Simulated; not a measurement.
# HN2F6: a short molecular-dynamics run

A trajectory of HN2F6, a partly substituted structure with 9 atoms that was not relaxed first: 20 steps of 0.5 fs under a Langevin thermostat at 100 K.

All numbers below are computed with an electronic-structure code (DFT PBE, plane waves, PAW, scalar-relativistic, no spin polarisation).

## 1. The system as given

The cell holds 9 atoms (F6HN2): a = 5.920 Å, b = 5.939 Å, c = 4.633 Å, α = 90.00°, β = 89.86°, γ = 60.22°.

Structure file:

```cif
data_structure
_symmetry_space_group_name_H-M 'P 1'
_symmetry_Int_Tables_number 1
_cell_length_a 5.9197
_cell_length_b 5.9391
_cell_length_c 4.6328
_cell_angle_alpha 89.999
_cell_angle_beta 89.862
_cell_angle_gamma 60.218
_cell_volume 141.36
loop_
_atom_site_label
_atom_site_type_symbol
_atom_site_fract_x
_atom_site_fract_y
_atom_site_fract_z
_atom_site_occupancy
H1 H 0.99428 0.99979 0.98807 1
N1 N 0.67153 0.66501 0.70368 1
N2 N 0.33592 0.33804 0.29165 1
F1 F 0.30650 0.84546 0.23051 1
F2 F 0.83621 0.31385 0.22465 1
F3 F 0.85678 0.83681 0.23427 1
F4 F 0.15679 0.15852 0.76948 1
F5 F 0.17133 0.67914 0.76028 1
F6 F 0.69085 0.15476 0.77210 1
```

## 2. Dynamics

Contents of input.yaml:

```yaml
crystal:
  lattice:
    - [2.964791, 5.123764, 0.00714]
    - [-2.984113, 5.134919, 8.7e-05]
    - [0.005487, 0.003246, 4.632777]
  atoms:
    - { symbol: H, position: [0.994275, 0.99979, 0.988068] }
    - { symbol: "N", position: [0.671528, 0.66501, 0.70368] }
    - { symbol: "N", position: [0.335916, 0.338039, 0.291646] }
    - { symbol: F, position: [0.306498, 0.845464, 0.23051] }
    - { symbol: F, position: [0.836209, 0.313848, 0.224652] }
    - { symbol: F, position: [0.856782, 0.836812, 0.234268] }
    - { symbol: F, position: [0.15679, 0.158517, 0.769475] }
    - { symbol: F, position: [0.171326, 0.679137, 0.76028] }
    - { symbol: F, position: [0.690845, 0.15476, 0.772098] }
kpoints:
  mp_grid: { grid: [3, 3, 3] }
magnetization:
  spin_polarized: false
scf:
  occupations: { method: gaussian, width: 0.1 }
hamiltonian:
  pseudopotentials: { kind: paw }
  xc: pbe
basis:
  ecutwfc: 420
md:
  timestep: 0.5
  n_steps: 20
  ensemble: nvt_langevin
  temperature: 100.0
  initial_velocities: maxwell_boltzmann
  seed: 931012
```

The run is started by

```console
$ dft run input.yaml --threads 2 --pin off --max-ram 2560MiB --backend cpu --events-out ev --progress --plain --runs-dir out
```

**Question.** What will these runs give? Wanted: temperature, first and last step; temperature, second half; potential energy, second half; mean square displacement, second half.

The runs gave:

| quantity | value |
| --- | --- |
| length | 20 steps of 0.5 fs |
| temperature, first and last step | 89 and 367 K |
| temperature, second half | mean 190 K, from 116 to 367 K |
| potential energy, second half | -15 meV/atom from the start |
| mean square displacement, second half | H 0.030, N 0.002, F 0.000 Å² |

What this shows: Against a set 100 K the second half averages 190 K, going from 116 to 367 K over that half; the potential energy of that half lies 15 meV/atom under the start, so the atoms have moved to lower-lying arrangements, and the energy set free heats the cell. No atom gets farther than 0.29 Å from its start, with the drift of the whole removed, against a typical distance of 2.0 Å between sites at the start. 10 fs on 9 atoms is far too short and small for converged averages. The nuclei move classically, without zero-point motion, which matters most for hydrogen. The k-mesh is coarse.

Cost: the run behind this (9 atoms in its input) took 48 s of wall time on 2 threads of Arm Neoverse V1, with a peak memory of 0.39 GiB. The host was shared, and the program was a development build.
